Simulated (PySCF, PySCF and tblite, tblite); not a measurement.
# C₄H₉BOSi: a path driven as rotation about a bond, and NMR exchange, part 2 of 2

PySCF and tblite. Atoms count from 0.

## 9. Shieldings, saddle of leg 2: PBE0/pcSseg-1 in methanol

What the job is given:

```
{"job": {"kind": "nmr", "xc": "PBE0", "basis": "pcSseg-1", "solvent": "methanol", "pop": false}, "charge": 0, "multiplicity": 1}
C     -3.057654    -0.453030    -0.173695
B     -1.749292     0.332889     0.223899
C     -0.443099     0.024939    -0.471293
C      0.286708    -0.694896    -1.290185
C      1.039363     0.397851    -0.615193
Si     2.264548     0.034571     0.759437
O      3.355961     1.230541     0.588888
H     -3.476008    -0.960292     0.695315
H     -3.831689     0.236012    -0.510756
H     -2.910354    -1.194938    -0.954041
H     -1.792740     1.155220     1.059993
H      0.397098    -1.511898    -1.963024
H      1.258699     1.279417    -1.216354
H      2.915485    -1.272890     0.601394
H      1.643594     0.084326     2.087029
H      4.099379     1.312177     1.178585
```

The log of the run:

```text
coarse grid: 13720 points
cycle   1  E = -546.7165218372  dE =  8.479e-01  |g| = 7.770e-01  |ddm| = 3.526e+00
cycle   2  E = -546.5998204337  dE =  1.167e-01  |g| = 1.106e+00  |ddm| = 1.503e+00
cycle   3  E = -546.8342727953  dE = -2.345e-01  |g| = 1.042e-01  |ddm| = 9.856e-01
cycle   4  E = -546.8362726178  dE = -2.000e-03  |g| = 4.352e-02  |ddm| = 1.059e-01
cycle   5  E = -546.8366782230  dE = -4.056e-04  |g| = 1.634e-02  |ddm| = 4.292e-02
cycle   6  E = -546.8367449280  dE = -6.671e-05  |g| = 4.267e-03  |ddm| = 1.614e-02
cycle   7  E = -546.8367491898  dE = -4.262e-06  |g| = 7.355e-04  |ddm| = 3.484e-03
final grid: 127528 points
cycle   8  E = -546.8859033785  dE = -2.993e-05  |g| = 8.551e-03  |ddm| = 2.657e-02
cycle   9  E = -546.8858947569  dE =  8.622e-06  |g| = 1.098e-02  |ddm| = 1.582e-02
cycle  10  E = -546.8859199176  dE = -2.516e-05  |g| = 1.042e-03  |ddm| = 8.625e-03
cycle  11  E = -546.8859201372  dE = -2.197e-07  |g| = 1.711e-04  |ddm| = 8.906e-04
cycle  12  E = -546.8859201422  dE = -5.024e-09  |g| = 7.402e-05  |ddm| = 1.789e-04
cycle  13  E = -546.8859201433  dE = -1.039e-09  |g| = 3.164e-05  |ddm| = 7.063e-05
cycle  14  E = -546.8859201435  dE = -2.537e-10  |g| = 6.238e-06  |ddm| = 2.952e-05
converged SCF energy = -546.8859201435

GIAO shielding tensors (ppm)
atom      isotropic    diamagn.    paramagn.     s11        s22        s33       span
  0 C      172.368     252.315     -79.947    145.621    181.643    189.840     44.219
  1 B       32.320     192.750    -160.429    -33.233      4.928    125.266    158.498
  2 C       63.093     252.804    -189.711    -80.802     83.707    186.374    267.177
  3 C       25.109     257.992    -232.883   -129.920     28.061    177.185    307.105
  4 C      180.041     252.664     -72.623    136.212    149.538    254.374    118.162
  5 Si     366.756     878.088    -511.332    326.854    348.671    424.743     97.889
  6 O      322.836     385.217     -62.382    282.293    313.334    372.879     90.587
  7 H       30.697      28.792       1.905     27.010     28.542     36.538      9.528
  8 H       30.649      27.806       2.844     26.834     28.502     36.612      9.778
  9 H       30.234      31.383      -1.149     26.406     29.974     34.323      7.917
 10 H       24.685      31.626      -6.942     20.599     25.715     27.740      7.141
 11 H       22.153      33.314     -11.160     17.397     24.041     25.023      7.626
 12 H       30.861      31.321      -0.460     24.223     28.072     40.287     16.065
 13 H       26.983      29.180      -2.197     23.885     25.538     31.527      7.643
 14 H       27.006      29.959      -2.953     24.021     25.760     31.238      7.218
 15 H       29.910      28.153       1.757     21.459     23.186     45.084     23.626
```

It took 25 s on 1 thread of INTEL XEON PLATINUM 8581C at 2.10GHz, shared host; peak memory 0.89 GiB.

Key values: HOMO -7.06 eV, LUMO -2.11 eV; dipole 1.59 D.

Orbitals, density, ELF and potential are computed afterwards from the orbital file.

Frontier orbitals at PBE0/pcSseg-1, with the share of their density that lies nearest to each atom:

```tsv
orbital	energy (eV)	lies on
HOMO	-7.06	C2 28 %; C3 19 %; C4 15 %
LUMO	-2.11	B1 35 %; C3 27 %; C2 13 %
```

ELF in a plane through or near 7 of the atoms.

Ten even steps from '0' (0.00) to '9' (1.00):
```
0000000000000000000000000000
0000000000000000000000000000
0000000000000000000000000000
0000000000000000100000000000
0000000000000018995000000000
0000000000000059998000000000
0000121210000049998000000000
0004887761000016995137610000
0005898782222224126589940000
0001577272777868618799960000
0000058743832812844467710000
0000034202644677510551000000
0000000001568678400561000000
0000000000246655200110000000
0000000000002674000000000000
0000000000001574000000000000
0000000000000120000000000000
0000000000000000000000000000
0000000000000000000000000000
0000000000000000000000000000
```
The map spans 13.9 Å across and 10.2 Å up, centred on the molecule. Atoms in the plane (x, y in Å): B1 (1.6, 0.7), C2 (0.5, -0.3), C4 (-1.0, -0.5), O6 (-3.5, 0.5), H8 (3.8, 0.4), H10 (1.4, 1.8), H15 (-4.4, 0.9).

On the surface of density 0.002 e/bohr³ the electrostatic potential runs from -1.52 V near O6 to 2.37 V near H15.

## 10. Shieldings, end: PBE0/pcSseg-1 in methanol

What the job is given:

```
{"job": {"kind": "nmr", "xc": "PBE0", "basis": "pcSseg-1", "solvent": "methanol", "pop": false}, "charge": 0, "multiplicity": 1}
C     -2.747164    -0.570568     0.372089
B     -1.758600     0.553705    -0.128882
C     -0.449869     0.189649    -0.765268
C      0.370522    -0.433716    -1.570959
C      1.067444     0.497291    -0.650268
Si     1.970048    -0.109003     0.880140
O      3.169752     0.981102     1.030517
H     -2.764461    -0.579244     1.462139
H     -3.770706    -0.370786     0.059317
H     -2.479322    -1.571498     0.043834
H     -2.034244     1.684837     0.023175
H      0.508819    -1.016500    -2.449345
H      1.433268     1.433617    -1.075148
H      2.522696    -1.457539     0.704475
H      1.119383    -0.104024     2.075733
H      3.802987     0.930587     1.740172
```

The log of the run:

```text
coarse grid: 13720 points
cycle   1  E = -546.7212432449  dE =  8.477e-01  |g| = 7.664e-01  |ddm| = 3.521e+00
cycle   2  E = -546.6117791080  dE =  1.095e-01  |g| = 1.087e+00  |ddm| = 1.469e+00
cycle   3  E = -546.8348315053  dE = -2.231e-01  |g| = 9.587e-02  |ddm| = 9.644e-01
cycle   4  E = -546.8365020079  dE = -1.671e-03  |g| = 3.744e-02  |ddm| = 1.004e-01
cycle   5  E = -546.8368158987  dE = -3.139e-04  |g| = 1.117e-02  |ddm| = 3.621e-02
cycle   6  E = -546.8368440243  dE = -2.813e-05  |g| = 4.999e-03  |ddm| = 1.263e-02
cycle   7  E = -546.8368501605  dE = -6.136e-06  |g| = 6.970e-04  |ddm| = 3.977e-03
final grid: 127528 points
cycle   8  E = -546.8862187651  dE = -2.871e-05  |g| = 8.445e-03  |ddm| = 2.975e-02
cycle   9  E = -546.8862105376  dE =  8.228e-06  |g| = 1.074e-02  |ddm| = 1.605e-02
cycle  10  E = -546.8862351957  dE = -2.466e-05  |g| = 1.053e-03  |ddm| = 8.624e-03
cycle  11  E = -546.8862354165  dE = -2.208e-07  |g| = 1.588e-04  |ddm| = 8.495e-04
cycle  12  E = -546.8862354211  dE = -4.540e-09  |g| = 5.879e-05  |ddm| = 1.858e-04
cycle  13  E = -546.8862354218  dE = -7.171e-10  |g| = 2.982e-05  |ddm| = 6.879e-05
converged SCF energy = -546.8862354218

GIAO shielding tensors (ppm)
atom      isotropic    diamagn.    paramagn.     s11        s22        s33       span
  0 C      171.295     252.386     -81.091    145.994    177.988    189.903     43.908
  1 B       25.897     193.592    -167.695    -38.103    -11.794    127.589    165.691
  2 C       56.519     254.268    -197.749    -84.939     82.908    171.589    256.529
  3 C       47.142     258.494    -211.352   -105.533     72.946    174.013    279.546
  4 C      169.564     252.382     -82.818    117.684    147.241    243.767    126.083
  5 Si     366.204     878.278    -512.075    322.587    353.966    422.059     99.472
  6 O      321.021     385.496     -64.475    280.524    311.891    370.647     90.123
  7 H       30.697      29.824       0.874     27.345     28.276     36.470      9.125
  8 H       30.437      27.488       2.949     26.596     28.187     36.528      9.932
  9 H       30.399      31.879      -1.480     26.915     30.227     34.054      7.138
 10 H       24.267      30.733      -6.466     19.890     25.174     27.737      7.847
 11 H       22.967      33.147     -10.180     18.924     24.171     25.806      6.882
 12 H       30.828      31.061      -0.234     23.966     28.280     40.236     16.270
 13 H       27.007      29.520      -2.513     24.055     25.481     31.486      7.431
 14 H       26.989      30.525      -3.536     23.617     26.231     31.120      7.503
 15 H       29.883      28.537       1.346     21.458     23.179     45.012     23.554
```

It took 18 s on 1 thread of INTEL XEON PLATINUM 8581C at 2.10GHz, shared host; peak memory 0.88 GiB.

This run: HOMO -6.87 eV, LUMO -1.66 eV; dipole 1.40 D.

## 11. Single-point energy, saddle of leg 1: PBE0/pcSseg-1 in methanol

What the job is given:

```
{"job": {"kind": "sp", "xc": "PBE0", "basis": "pcSseg-1", "solvent": "methanol", "pop": false}, "charge": 0, "multiplicity": 1}
C     -2.906852     0.198292    -0.262745
B     -1.656845    -0.467911     0.433132
C     -0.413529    -0.786656    -0.343781
C      0.478505    -1.380519    -1.081923
C      0.916559    -0.027312    -0.651570
Si     2.184236     0.237617     0.707463
O      2.839863     1.668904     0.288152
H     -3.814162    -0.365362    -0.049773
H     -3.071451     1.193203     0.150960
H     -2.818377     0.298403    -1.341482
H     -1.681325    -0.678822     1.588521
H      0.775932    -2.244513    -1.621361
H      0.827873     0.778615    -1.381629
H      3.211446    -0.811090     0.718341
H      1.590731     0.322663     2.045607
H      3.537397     2.064488     0.802089
```

The log of the run:

```text
coarse grid: 13720 points
cycle   1  E = -546.7226755973  dE =  8.437e-01  |g| = 7.624e-01  |ddm| = 3.517e+00
cycle   2  E = -546.6173644646  dE =  1.053e-01  |g| = 1.076e+00  |ddm| = 1.460e+00
cycle   3  E = -546.8343311253  dE = -2.170e-01  |g| = 9.319e-02  |ddm| = 9.592e-01
cycle   4  E = -546.8359005622  dE = -1.569e-03  |g| = 3.468e-02  |ddm| = 9.857e-02
cycle   5  E = -546.8361830483  dE = -2.825e-04  |g| = 7.278e-03  |ddm| = 3.263e-02
cycle   6  E = -546.8361929791  dE = -9.931e-06  |g| = 4.179e-03  |ddm| = 9.008e-03
cycle   7  E = -546.8361973827  dE = -4.404e-06  |g| = 6.564e-04  |ddm| = 3.471e-03
final grid: 127528 points
cycle   8  E = -546.8851905870  dE = -3.082e-05  |g| = 8.564e-03  |ddm| = 3.150e-02
cycle   9  E = -546.8851814622  dE =  9.125e-06  |g| = 1.104e-02  |ddm| = 1.639e-02
cycle  10  E = -546.8852074063  dE = -2.594e-05  |g| = 1.137e-03  |ddm| = 8.889e-03
cycle  11  E = -546.8852076704  dE = -2.641e-07  |g| = 1.879e-04  |ddm| = 9.102e-04
cycle  12  E = -546.8852076763  dE = -5.903e-09  |g| = 1.010e-04  |ddm| = 2.321e-04
cycle  13  E = -546.8852076788  dE = -2.512e-09  |g| = 3.299e-05  |ddm| = 9.932e-05
cycle  14  E = -546.8852076791  dE = -2.524e-10  |g| = 4.414e-06  |ddm| = 2.723e-05
converged SCF energy = -546.8852076791
```

It took 8.4 s on 1 thread of INTEL XEON PLATINUM 8581C at 2.10GHz, shared host; peak memory 0.65 GiB.

Key values: HOMO -6.66 eV, LUMO -1.22 eV; dipole 0.52 D.

Single-point energy, minimum 1: PBE0/pcSseg-1 in methanol:

What the job is given:

```
{"job": {"kind": "sp", "xc": "PBE0", "basis": "pcSseg-1", "solvent": "methanol", "pop": false}, "charge": 0, "multiplicity": 1}
C     -3.110413    -0.140015    -0.204822
B     -1.700417    -0.073411     0.500945
C     -0.437181    -0.354754    -0.260580
C      0.365993    -1.016490    -1.053580
C      0.989040     0.209021    -0.491414
Si     2.318024     0.129589     0.831526
O      3.156697     1.501327     0.571551
H     -3.809696    -0.741408     0.374104
H     -3.547345     0.857423    -0.253953
H     -3.080534    -0.534405    -1.217131
H     -1.628171     0.220706     1.635405
H      0.591804    -1.919371    -1.566947
H      1.014190     1.086222    -1.136233
H      3.191936    -1.040068     0.671464
H      1.767511     0.112078     2.190270
H      3.903200     1.736554     1.114245
```

The log of the run:

```text
coarse grid: 13720 points
cycle   1  E = -546.7209961030  dE =  8.444e-01  |g| = 7.673e-01  |ddm| = 3.515e+00
cycle   2  E = -546.6118016714  dE =  1.092e-01  |g| = 1.087e+00  |ddm| = 1.470e+00
cycle   3  E = -546.8348876946  dE = -2.231e-01  |g| = 9.591e-02  |ddm| = 9.665e-01
cycle   4  E = -546.8365525322  dE = -1.665e-03  |g| = 3.805e-02  |ddm| = 9.931e-02
cycle   5  E = -546.8368745838  dE = -3.221e-04  |g| = 1.174e-02  |ddm| = 3.650e-02
cycle   6  E = -546.8369062841  dE = -3.170e-05  |g| = 4.921e-03  |ddm| = 1.295e-02
cycle   7  E = -546.8369121770  dE = -5.893e-06  |g| = 7.044e-04  |ddm| = 3.849e-03
final grid: 127528 points
cycle   8  E = -546.8860406907  dE = -2.858e-05  |g| = 8.403e-03  |ddm| = 2.892e-02
cycle   9  E = -546.8860326859  dE =  8.005e-06  |g| = 1.067e-02  |ddm| = 1.561e-02
cycle  10  E = -546.8860569827  dE = -2.430e-05  |g| = 1.043e-03  |ddm| = 8.414e-03
cycle  11  E = -546.8860571994  dE = -2.166e-07  |g| = 1.582e-04  |ddm| = 8.426e-04
cycle  12  E = -546.8860572040  dE = -4.597e-09  |g| = 5.518e-05  |ddm| = 1.825e-04
cycle  13  E = -546.8860572046  dE = -6.507e-10  |g| = 2.653e-05  |ddm| = 6.657e-05
converged SCF energy = -546.8860572046
```

Run time: 7.6 s. Hardware: 1 thread of INTEL XEON PLATINUM 8581C at 2.10GHz, shared host; peak memory 0.68 GiB.

In short: HOMO -6.84 eV, LUMO -1.71 eV; dipole 0.96 D.

## 12. Kinetics and line shapes

What the job is given:

```
{"job": {"smiles": "CBC1=CC1[SiH2]O", "charge": 0, "mult": 1, "motion": "rotation", "what": "aryl or vinyl borane", "atoms": [1, 2], "drives": [{"terms": [["t", [0, 1, 2, 3], 0.25], ["t", [0, 1, 2, 4], 0.25], ["t", [10, 1, 2, 3], 0.25], ["t", [10, 1, 2, 4], 0.25]], "by": 180, "n": 12}], "study": "path", "level": {"kind": "nmr", "xc": "PBE0", "basis": "pcSseg-1", "solvent": "methanol"}, "fields": [300, 360, 600], "first": 5, "seed": 250, "kind": "path"}, "charge": 0, "multiplicity": 1}
C     -2.586722     0.460038     0.088277
B     -1.754030    -0.850238     0.366683
C     -0.395169    -1.019562    -0.250997
C      0.596230    -1.654157    -0.824369
C      0.871812    -0.210248    -0.623351
Si     1.967120     0.411887     0.768098
O      2.624308     1.752170     0.117339
H     -3.640309     0.255689    -0.092760
H     -2.550968     1.088013     0.979565
H     -2.207600     1.056433    -0.737869
H     -2.177055    -1.680002     1.081790
H      0.953689    -2.522324    -1.324124
H      0.834571     0.425053    -1.509847
H      3.016461    -0.548782     1.129033
H      1.205296     0.750518     1.975541
H      3.234768     2.294456     0.607571
```

The log of the run:

```text
stationary points (kcal/mol above the start)
  n  kind          group   xTB      DFT    lowest mode
  0  minimum      C1       0.00     0.00      20.8
  1  saddle       C1       0.80     1.05     -48.9
  2  intermediate C1       0.46     0.59      23.5
  3  saddle       C1       0.86     0.67     -54.6
  4  minimum      C1       0.02     0.37      23.2

GFN2-xTB energies: T/K, barrier G, reaction G (kcal/mol), k forward, k back (1/s)
 150.00     1.10     0.08   5.76e+10    7.5e+10
 200.00     1.22     0.08   1.37e+11   1.69e+11
 250.00     1.34     0.08   2.37e+11    2.8e+11
 298.15     1.47     0.08   3.41e+11   3.92e+11
 350.00     1.62     0.08   4.58e+11   5.14e+11
 400.00     1.78     0.08    5.7e+11   6.29e+11
 500.00     2.10     0.07   7.89e+11   8.45e+11

PBE0/pcSseg-1 + D3(BJ), IEF-PCM methanol energies: T/K, barrier G, reaction G (kcal/mol), k forward, k back (1/s)
 150.00     1.03     0.43   5.92e+10   2.48e+11
 200.00     1.12     0.43    1.4e+11   4.12e+11
 250.00     1.22     0.43   2.39e+11    5.7e+11
 298.15     1.33     0.43   3.45e+11   7.13e+11
 350.00     1.45     0.43   4.62e+11   8.55e+11
 400.00     1.57     0.43   5.75e+11   9.82e+11
 500.00     1.83     0.42   7.94e+11   1.21e+12
```

Barriers by level (kcal/mol; entropies in cal/(mol K)). Zero-point and thermal terms come from xTB in every row. ΔG‡ leaves symmetry out; the rate counts one path and all 2 saddles; effective ΔG‡, where given, is the barrier that would give that rate by Eyring's equation alone:

```tsv
level	ΔE‡	with zero-point	ΔH‡	ΔS‡	ΔG‡ (298 K)	ΔE of reaction	k at 298 K (1/s)	effective ΔG‡
GFN2-xTB	0.86	0.87	0.36	-3.7	1.47	0.02	3.4e+11	1.72
PBE0/pcSseg-1 + D3(BJ), IEF-PCM methanol	1.05	0.85	0.40	-3.1	1.33	0.37	3.4e+11	1.71
```

Sites that the driver pairs across this motion, and where their lines would merge (no couplings; faster rotations or exchange between molecules can average them sooner):

```tsv
nucleus	sites: shielding (ppm)	proton frequency (MHz)	spread (Hz)	coalescence (K)	lines at 298 K
$^{13}$C	C3: 39.7; C3 (end): 47.1	600	1126	below 40	–
$^{13}$C	C0: 174.9; C0 (end): 171.3	600	538	below 40	–
$^{13}$C	C4: 173.0; C4 (end): 169.6	600	515	below 40	–
$^{13}$C	C2: 58.7; C2 (end): 56.5	600	324	below 40	–
$^{11}$B	B1: 27.5; B1 (end): 25.9	600	316	below 40	–
$^{1}$H	H10: 23.91; H10 (end): 24.27	600	212	below 40	–
$^{1}$H	H11: 22.73; H11 (end): 22.97	600	145	below 40	–
$^{17}$O	O6: 320.6; O6 (end): 321.0	600	30	below 40	–
```

Rows that set an atom against itself at the end compare its shielding in the two forms.

Lines of quadrupolar nuclei are broad, so their coalescence could hardly be seen.

## 13. Summary of results

What follows sums up all 2 parts.

| quantity | value |
| --- | --- |
| barrier (PBE0/pcSseg-1 + D3(BJ), IEF-PCM methanol) | ΔE‡ 1.1, ΔG‡(298 K) 1.3 kcal/mol |
| barrier (GFN2-xTB) | ΔE‡ 0.9 kcal/mol |
| rate at 298 K | 3.4e+11 s⁻¹ |
| end of the path | 0.4 kcal/mol from the start |

What this shows: The barrier is 1.1 kcal/mol at the DFT level (xTB: 0.9); with thermal terms and the count of paths the DFT value gives a rate of 3.4e+11 s⁻¹ at 298 K. An error of 1.4 kcal/mol changes that rate tenfold.

Hardware used for the timed runs behind this: one thread of Intel Xeon Platinum 8581C. The machines were shared with other jobs.
